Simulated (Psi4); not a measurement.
# UTPSS/cc-pVTZ (sweep point 2) run of CHClNSi (SMILES N#C[SiH]Cl)

Aim: the vertical electron affinity of CHClNSi at UTPSS/cc-pVTZ (sweep point 2), from 2 runs. 

The calculation is run with Psi4 1.11.

### 1 Starting point

CHClNSi has 5 atoms, charge 0, and is taken as a doublet. As SMILES, `N#C[SiH]Cl`. The coordinates come from a PBE0-D4/def2-TZVP relaxation.

Bond lengths: N1–C2 1.154 Å, C2–Si3 1.834 Å, Si3–Cl4 2.035 Å, Si3–H5 1.481 Å. Angles: N1–C2–Si3 174.6°, C2–Si3–Cl4 109.0°, C2–Si3–H5 108.9°, Cl4–Si3–H5 110.9°.

### 2 A single-point energy at UTPSS/cc-pVTZ (sweep point 2)

chclnsi.dat

```
memory 1600 MB

molecule m {
  0 2
  N     -2.58930274     0.24660926    -3.45347449
  C     -1.42882192     0.01417295    -1.62138501
  Si     0.19917713    -0.58600407     1.37950007
  Cl     3.85523027    -1.53200097     0.65573497
  H      0.05801459     1.71776105     2.96138981
  units bohr
  symmetry c1
}

set basis cc-pVTZ
set reference uks
set puream true
set scf_type pk
set dft_radial_points 99
set dft_spherical_points 590
set maxiter 150

e_tot = energy("tpss")
```

Started as:

```
psi4 chclnsi.dat chclnsi.out -n 1
```

chclnsi.out (excerpt; [...] marks lines left out):

```text
[...]
  Running in c1 symmetry.
[...]
  Nuclear repulsion =  165.292693062984711
[...]
  Multiplicity = 2
[...]
  Nalpha       = 23
  Nbeta        = 22
[...]
    Number of basis functions: 142
[...]
   @UKS iter   1:  -842.95580139207993   -1.51557e-01   5.43278e-03 ADIIS/DIIS
[...]
   @UKS iter  11:  -843.26409906501397   -6.16411e-08   8.23226e-07 DIIS
[...]
   @S^2 Observed:                7.531722253E-01
[...]
    Orbital Energies [Eh]
    ---------------------
    Alpha Occupied:
       1A   -101.052531     2A    -65.778182     3A    -14.125060
       4A    -10.024759     5A     -9.279346     6A     -7.057361
       7A     -7.051882     8A     -7.050757     9A     -5.195258
      10A     -3.572410    11A     -3.570516    12A     -3.567736
      13A     -0.860624    14A     -0.805253    15A     -0.569591
      16A     -0.439784    17A     -0.397258    18A     -0.355593
      19A     -0.342286    20A     -0.331560    21A     -0.328806
      22A     -0.317440    23A     -0.231423
    Alpha Virtual:
      24A     -0.080843    25A     -0.051744    26A      0.000559
[...]
  @UKS Final Energy:  -843.26409906501397
   => Energetics <=
    Nuclear Repulsion Energy =            165.2926930629847107
    One-Electron Energy =               -1490.6362799141054438
    Two-Electron Energy =                 543.9558028266087604
    DFT Exchange-Correlation Energy =     -61.8763150405018862
    Empirical Dispersion Energy =           0.0000000000000000
    VV10 Nonlocal Energy =                  0.0000000000000000
    Total Energy =                       -843.2640990650139656
[...]
 Multipole Moments:
 ------------------------------------------------------------------------------------
     Multipole            Electronic (a.u.)      Nuclear  (a.u.)        Total (a.u.)
 ------------------------------------------------------------------------------------
 L = 1.  Multiply by 2.5417464519 to convert [e a0] to [Debye]
 Dipole X            :          2.2210243           -1.8534757            0.3675486
 Dipole Y            :         -1.6660892            1.6027199           -0.0633692
 Dipole Z            :         -0.1014786            1.1734723            1.0719937
 Magnitude           :                                                    1.1350235
[...]
```

It took 69 s on 1 thread of Intel Xeon Platinum 8488C (Sapphire Rapids), shared host; peak memory 1.3 GiB.

### 3 The singlet anion, same level

input.in

```
memory 1600 MB

molecule system {
  -1 1
  N     -2.58930274     0.24660926    -3.45347449
  C     -1.42882192     0.01417295    -1.62138501
  Si     0.19917713    -0.58600407     1.37950007
  Cl     3.85523027    -1.53200097     0.65573497
  H      0.05801459     1.71776105     2.96138981
  units bohr
  symmetry c1
}

set globals {
  basis cc-pVTZ
  puream true
  scf_type pk
  dft_radial_points 99
  dft_spherical_points 590
}

E, wfn = energy("tpss", return_wfn=True)
```

Started as:

```
psi4 -i input.in -o input.out -n 1
```

input.out (excerpt; [...] marks lines left out):

```text
[...]
  Running in c1 symmetry.
[...]
  Nuclear repulsion =  165.292693062984711
[...]
  Multiplicity = 1
[...]
  Nalpha       = 23
  Nbeta        = 23
[...]
    Number of basis functions: 142
[...]
   @RKS iter   1:  -842.88961246252018   -8.53683e-02   6.38997e-03 DIIS/ADIIS
[...]
   @RKS iter  10:  -843.32951195814235   -1.60444e-07   7.99421e-07 DIIS
[...]
    Orbital Energies [Eh]
    ---------------------
    Doubly Occupied:
       1A   -100.837113     2A    -65.502752     3A    -13.904900
       4A     -9.816013     5A     -9.065885     6A     -6.843160
       7A     -6.838253     8A     -6.837257     9A     -4.923785
      10A     -3.301146    11A     -3.298111    12A     -3.294101
      13A     -0.650575    14A     -0.594086    15A     -0.335425
      16A     -0.219864    17A     -0.178264    18A     -0.142269
      19A     -0.141001    20A     -0.125509    21A     -0.123034
      22A     -0.113242    23A      0.035001
[...]
  @RKS Final Energy:  -843.32951195814235
   => Energetics <=
    Nuclear Repulsion Energy =            165.2926930629847107
    One-Electron Energy =               -1500.7897800119883414
    Two-Electron Energy =                 554.3056511634514436
    DFT Exchange-Correlation Energy =     -62.1380761725901394
    Empirical Dispersion Energy =           0.0000000000000000
    VV10 Nonlocal Energy =                  0.0000000000000000
    Total Energy =                       -843.3295119581423478
[...]
 Multipole Moments:
 ------------------------------------------------------------------------------------
     Multipole            Electronic (a.u.)      Nuclear  (a.u.)        Total (a.u.)
 ------------------------------------------------------------------------------------
 L = 1.  Multiply by 2.5417464519 to convert [e a0] to [Debye]
 Dipole X            :          3.1281818           -1.8534757            1.2747062
 Dipole Y            :         -1.5670565            1.6027199            0.0356635
 Dipole Z            :         -0.8859934            1.1734723            0.2874789
 Magnitude           :                                                    1.3072076
[...]
```

Wall time 48 s (1 thread of Intel Xeon Platinum 8488C (Sapphire Rapids), shared host); peak memory 1.3 GiB.

### 4 Summary of results

Level: UTPSS/cc-pVTZ (sweep point 2).

| quantity | value |
| --- | --- |
| doublet CHClNSi: total energy | -843.26410 Eh |
| doublet CHClNSi: dipole moment | 2.88 D |
| doublet CHClNSi: HOMO energy (highest over α and β) | -6.30 eV |
| doublet CHClNSi: LUMO energy (lowest over α and β) | -4.47 eV |
| doublet CHClNSi: ⟨S²⟩ | 0.753 |
| singlet anion: total energy | -843.32951 Eh |
| singlet anion: HOMO energy | 0.95 eV |
| singlet anion: LUMO energy | 3.63 eV |
| singlet anion: HOMO–LUMO gap (to an unbound level, set by the basis) | 2.68 eV |
| vertical electron affinity (to the singlet anion) | 1.780 eV |

What this shows: At fixed nuclei the extra electron is bound by 1.78 eV (41 kcal/mol). The HOMO (singlet anion) lies at positive energy, 0.95 eV, as semi-local functionals often give for anions; only total energies tell whether the electron is bound.
